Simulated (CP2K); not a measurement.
# BClF2 (chlorodifluoroborane): PBE/DZVP-MOLOPT-SR-GTH (core potential)

What is the vertical singlet–triplet gap of BClF2 (chlorodifluoroborane) at PBE/DZVP-MOLOPT-SR-GTH (core potential)? 

Program for the calculation: CP2K 2026.2.

2 further runs of the same task are left out: 1 that didn't finish, 1 set aside as unsound or not needed.

## 1. The structure to begin with

BClF2 has 4 atoms, charge 0, and is taken as a singlet. SMILES: `FB(F)Cl`. The coordinates come from a PBE0-D4/def2-TZVP relaxation.

Bond lengths: F1–B2 1.310 Å, B2–F3 1.310 Å, B2–Cl4 1.740 Å. Angles: F1–B2–F3 119.0°, F1–B2–Cl4 120.5°, F3–B2–Cl4 120.5°.

## 2. A single-point energy at PBE/DZVP-MOLOPT-SR-GTH (core potential)

run.inp

```
&GLOBAL
 PROJECT_NAME run
 RUN_TYPE ENERGY
 PRINT_LEVEL MEDIUM
&END GLOBAL

&FORCE_EVAL
 METHOD Quickstep
 &DFT
  BASIS_SET_FILE_NAME BASIS_MOLOPT
  POTENTIAL_FILE_NAME GTH_POTENTIALS
  CHARGE 0
  MULTIPLICITY 1
  &QS
   METHOD GPW
   EPS_DEFAULT 1.0E-10
  &END QS
  ! plane-wave cutoff in Ry
  &MGRID
   CUTOFF 400
   REL_CUTOFF 50
   NGRIDS 4
  &END MGRID
  ! cluster boundary conditions
  &POISSON
   PERIODIC NONE
   POISSON_SOLVER MULTIPOLE
  &END POISSON
  &SCF
   SCF_GUESS ATOMIC
   EPS_SCF 1.0E-06
   MAX_SCF 150
   ADDED_MOS 3
   &DIAGONALIZATION
    ALGORITHM STANDARD
   &END DIAGONALIZATION
   &MIXING
    METHOD BROYDEN_MIXING
    ALPHA 0.4
    NBUFFER 8
   &END MIXING
  &END SCF
  ! functional
  &XC
   &XC_FUNCTIONAL PBE
   &END XC_FUNCTIONAL
  &END XC
  &PRINT
   &MOMENTS
    PERIODIC F
    REFERENCE COM
    MAX_MOMENT 1
   &END MOMENTS
   &MO ON
    ENERGIES T
    OCCUPATION_NUMBERS T
    NDIGITS 6
    &EACH
     QS_SCF 0
    &END EACH
    ADD_LAST NUMERIC
   &END MO
   &HIRSHFELD OFF
   &END HIRSHFELD
  &END PRINT
 &END DFT
 &SUBSYS
  &CELL
   ABC [angstrom] 9.3 9.1 8.5
   PERIODIC NONE
  &END CELL
  &COORD
   UNIT bohr
   F     -0.3282454    -2.3702835    -1.0323574
   B     -0.1268006    -0.0780457    -0.1171630
   F     -1.9116469     1.5686617    -0.6003660
   Cl     2.4715728     0.7659060     1.7115250
  &END COORD
  &TOPOLOGY
   &CENTER_COORDINATES
   &END CENTER_COORDINATES
  &END TOPOLOGY
  &KIND F
   BASIS_SET DZVP-MOLOPT-SR-GTH-q7
   POTENTIAL GTH-PBE-q7
  &END KIND
  &KIND B
   BASIS_SET DZVP-MOLOPT-SR-GTH-q3
   POTENTIAL GTH-PBE-q3
  &END KIND
  &KIND Cl
   BASIS_SET DZVP-MOLOPT-SR-GTH-q7
   POTENTIAL GTH-PBE-q7
  &END KIND
 &END SUBSYS
&END FORCE_EVAL
```

Run with:

```console
$ OMP_NUM_THREADS=1 cp2k.psmp -i run.inp > run.out 2>&1
```

Log:

```text
CP2K| version string:                                       CP2K version 2026.2
[...]
 GLOBAL| Method name                                                        CP2K
[...]
 GLOBAL| Run type                                                         ENERGY
[...]
 DFT| Spin restricted Kohn-Sham (RKS) calculation                            RKS
 DFT| Multiplicity                                                             1
[...]
 DFT| Charge                                                                   0
[...]
 FUNCTIONAL| PBE:
 QS| Method:                                                                 GPW
[...]
 QS| Density cutoff [a.u.]:                                                200.0
[...]
 QS| Relative density cutoff [a.u.]:                                        25.0
[...]
                             - Atoms:                                          4
[...]
                             - Spherical basis functions:                     52
[...]
 Number of electrons:                                                         24
[...]
     1 NoMix/Diag. 0.40E+00    0.9     1.52999153       -66.3669660212 -6.64E+01
[...]
    14 Broy./Diag. 0.40E+00    1.1     0.00000071       -66.4382459990 -4.52E-06
  *** SCF run converged in    14 steps ***
[...]
  Overlap energy of the core charge distribution:               0.00000259463561
  Self energy of the core charge distribution:               -168.39807222578665
  Core Hamiltonian energy:                                     46.12089888957770
  Hartree energy:                                              69.18458696035366
  Exchange-correlation energy:                                -13.34566221780553
  Total energy:                                               -66.43824599902520
[...]
                     Mulliken Population Analysis
 #  Atom  Element  Kind  Atomic population                           Net charge
       1     F        1          7.151675                             -0.151675
       2     B        2          2.644285                              0.355715
       3     F        1          7.152055                             -0.152055
       4     Cl       3          7.051986                             -0.051986
 # Total charge                             24.000000                  0.000000
[...]
  Dipole moment [Debye]
    X=  0.2587693E+00 Y=  0.8317358E-01 Z=  0.1785635E+00  Total=      0.3252143
 ENERGY| Total FORCE_EVAL ( QS ) energy [hartree]            -66.438245999025199
[...]
```

It took 16 s on 1 thread of Arm Neoverse V1, shared host; peak memory 1.1 GiB.

## 3. The triplet, same level

qs.inp

```
&GLOBAL
 PROJECT_NAME qs
 RUN_TYPE ENERGY
 PRINT_LEVEL MEDIUM
&END GLOBAL

&FORCE_EVAL
 METHOD QS
 &DFT
  BASIS_SET_FILE_NAME BASIS_MOLOPT
  POTENTIAL_FILE_NAME GTH_POTENTIALS
  CHARGE 0
  MULTIPLICITY 3
  SPIN_POLARIZED T
  &QS
   METHOD GPW
   EPS_DEFAULT 1.0E-10
  &END QS
  &MGRID
   CUTOFF 400
   REL_CUTOFF 50
   NGRIDS 4
  &END MGRID
  &POISSON
   PERIODIC NONE
   POISSON_SOLVER MULTIPOLE
  &END POISSON
  &SCF
   SCF_GUESS ATOMIC
   EPS_SCF 1.0E-06
   MAX_SCF 30
   &OT ON
    MINIMIZER DIIS
    PRECONDITIONER FULL_ALL
   &END OT
   &OUTER_SCF
    EPS_SCF 1.0E-06
    MAX_SCF 5
   &END OUTER_SCF
  &END SCF
  &XC
   &XC_FUNCTIONAL PBE
   &END XC_FUNCTIONAL
  &END XC
  &PRINT
   &MOMENTS
    PERIODIC F
    REFERENCE COM
    MAX_MOMENT 1
   &END MOMENTS
   &MO_CUBES
    NLUMO 3
    NHOMO -1
    WRITE_CUBE F
   &END MO_CUBES
   &HIRSHFELD OFF
   &END HIRSHFELD
  &END PRINT
 &END DFT
 &SUBSYS
  &CELL
   ABC [angstrom] 9.3 9.1 8.5
   PERIODIC NONE
  &END CELL
  &COORD
   F     -0.173700    -1.254300    -0.546300
   B     -0.067100    -0.041300    -0.062000
   F     -1.011600     0.830100    -0.317700
   Cl     1.307900     0.405300     0.905700
  &END COORD
  &TOPOLOGY
   &CENTER_COORDINATES
   &END CENTER_COORDINATES
  &END TOPOLOGY
  &KIND F
   BASIS_SET DZVP-MOLOPT-SR-GTH-q7
   POTENTIAL GTH-PBE-q7
  &END KIND
  &KIND B
   BASIS_SET DZVP-MOLOPT-SR-GTH-q3
   POTENTIAL GTH-PBE-q3
  &END KIND
  &KIND Cl
   BASIS_SET DZVP-MOLOPT-SR-GTH-q7
   POTENTIAL GTH-PBE-q7
  &END KIND
 &END SUBSYS
&END FORCE_EVAL
```

Run with:

```console
$ OMP_NUM_THREADS=1 cp2k.psmp qs.inp > qs.out
```

Log:

```text
CP2K| version string:                                       CP2K version 2026.2
[...]
 GLOBAL| Method name                                                        CP2K
[...]
 GLOBAL| Run type                                                         ENERGY
[...]
 DFT| Spin unrestricted (spin-polarized) Kohn-Sham calculation               UKS
 DFT| Multiplicity                                                             3
[...]
 DFT| Charge                                                                   0
[...]
 FUNCTIONAL| PBE:
 QS| Method:                                                                 GPW
[...]
 QS| Density cutoff [a.u.]:                                                200.0
[...]
 QS| Relative density cutoff [a.u.]:                                        25.0
[...]
                             - Atoms:                                          4
[...]
                             - Spherical basis functions:                     52
[...]
 Number of electrons:                                                         13
[...]
     1 OT DIIS     0.15E+00    1.4     0.12692538       -64.1275859852 -6.41E+01
[...]
    21 OT DIIS     0.15E+00    1.6     0.00000099       -66.1673251762 -1.39E-09
  *** SCF run converged in    21 steps ***
[...]
  Overlap energy of the core charge distribution:               0.00000259463598
  Self energy of the core charge distribution:               -168.39807222578665
  Core Hamiltonian energy:                                     46.35700886460687
  Hartree energy:                                              69.20221716482622
  Exchange-correlation energy:                                -13.32848157448152
  Total energy:                                               -66.16732517619909
[...]
                     Mulliken Population Analysis
 #  Atom  Element  Kind  Atomic population (alpha,beta) Net charge  Spin moment
       1     F        1         3.647420     3.458110    -0.105529     0.189310
       2     B        2         1.927392     1.065659     0.006949     0.861734
       3     F        1         3.647403     3.458186    -0.105589     0.189216
       4     Cl       3         3.777785     3.018045     0.204170     0.759740
 # Total charge and spin       13.000000    11.000000     0.000000     2.000000
[...]
  Dipole moment [Debye]
    X=  0.1890090E+01 Y=  0.6154999E+00 Z=  0.1335366E+01  Total=      2.3946779
[...]
 HOMO - LUMO gap [eV] :    0.335491
 ENERGY| Total FORCE_EVAL ( QS ) energy [hartree]            -66.167325176199085
[...]
```

It took 81 s on 1 thread of Arm Neoverse V1, shared host; peak memory 0.84 GiB.

## 4. Outcome

At PBE/DZVP-MOLOPT-SR-GTH (core potential):

```
                                        quantity         value
                           singlet: total energy  -66.43825 Eh
                          singlet: dipole moment        0.33 D
                            singlet: HOMO energy      -8.27 eV
                            singlet: LUMO energy      -1.24 eV
                          singlet: HOMO–LUMO gap       7.03 eV
                           triplet: total energy  -66.16733 Eh
                          triplet: dipole moment        2.39 D
     triplet: HOMO energy (highest over α and β)      -1.35 eV
                                   triplet: ⟨S²⟩         2.005
vertical energy of the triplet above the singlet      7.372 eV
```

At this shape the triplet lies 7.37 eV (170 kcal/mol) above the singlet.
